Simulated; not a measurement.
This script drives the program through its Python package.

`scan.py`:
```python
"""Potential curve of CH6OSSn along one bond."""

import dft as az
import numpy as np

GEOMETRY = """
S     2.04600   -0.20350    0.82120
C     0.54370   -1.09110    0.21740
O    -0.04360   -0.46350   -0.92480
Sn   -1.15500    1.00920   -0.31090
H     2.67990   -0.31080   -0.43240
H     0.88720   -2.08700   -0.07660
H    -0.16370   -1.21790    1.04390
H    -0.27720    2.20090    0.59470
H    -1.94920    1.78310   -1.66190
H    -2.48500    0.32950    0.73240
"""

system = az.Crystal.molecule()
for line in GEOMETRY.strip().splitlines():
    symbol, *xyz = line.split()
    system = system.atom(symbol, [float(v) for v in xyz])

symbols = [site.symbol for site in system.cartesian_sites]
start = np.array([site.position_ang for site in system.cartesian_sites])
axis = (start[9] - start[3]) / np.linalg.norm(start[9] - start[3])
moving = [9]
lengths, energies = [1.603, 1.676, 1.749, 1.822, 1.895, 1.968, 2.041, 2.15], []
for length in lengths:
    xyz = start.copy()
    xyz[moving] += (length - np.linalg.norm(start[9] - start[3])) * axis
    point = az.Crystal.molecule()
    for symbol, place in zip(symbols, xyz):
        point = point.atom(symbol, place.tolist())
    model = point.calculation()
    model = model.basis(gaussian="def2-SVP")
    model = model.functional("pbe", dispersion="d3bj")
    rep = model.run().report
    energies.append(rep["free_energy_ev"])
    print(f"r = {length:6.3f} A  E = {energies[-1]:.5f} eV  <S^2> = {abs(rep['mean_field']['state']['spin_squared']):.3f}")

# quartic fit about the minimum
fit = np.polynomial.Polynomial.fit(lengths, np.array(energies) - min(energies), 4).convert()
roots = [r.real for r in fit.deriv().roots() if abs(r.imag) < 1e-9 and fit.deriv(2)(r.real) > 0]
r_e = min(roots, key=lambda r: abs(r - lengths[int(np.argmin(energies))]))
print(f"minimum of the fit at {r_e:.4f} A, force constant {fit.deriv(2)(r_e):.2f} eV/A^2")
```

It is started by `python scan.py`. How long does it take on 1 thread of Intel(R) Xeon(R) Platinum 8488C (Sapphire Rapids), with other jobs on the host, and how much memory does it need?

It took about 19 s, with a peak of 0.22 GiB, for 8 runs of the engine.

`python scan.py` gives:
```text
r =  1.603 A  E = -19833.14085 eV  <S^2> = 0.000
r =  1.676 A  E = -19833.24973 eV  <S^2> = 0.000
r =  1.749 A  E = -19833.27437 eV  <S^2> = 0.000
r =  1.822 A  E = -19833.23597 eV  <S^2> = 0.000
r =  1.895 A  E = -19833.15102 eV  <S^2> = 0.000
r =  1.968 A  E = -19833.03249 eV  <S^2> = 0.000
r =  2.041 A  E = -19832.89076 eV  <S^2> = 0.000
r =  2.150 A  E = -19832.65230 eV  <S^2> = 0.000
minimum of the fit at 1.7380 A, force constant 12.40 eV/A^2
```

Caveats:
- Total energies depend on the basis set; only differences at equal settings carry meaning.
- The rest of the molecule is held rigid at a force-field or estimated start geometry, and the basis set is modest; single-reference methods fail as a bond breaks.
- def2 sets replace the cores of elements past krypton by effective core potentials.
- The orbitals are restricted, so S² is zero by construction.

(Lines on the test bed's own set-up are left out of the output.)
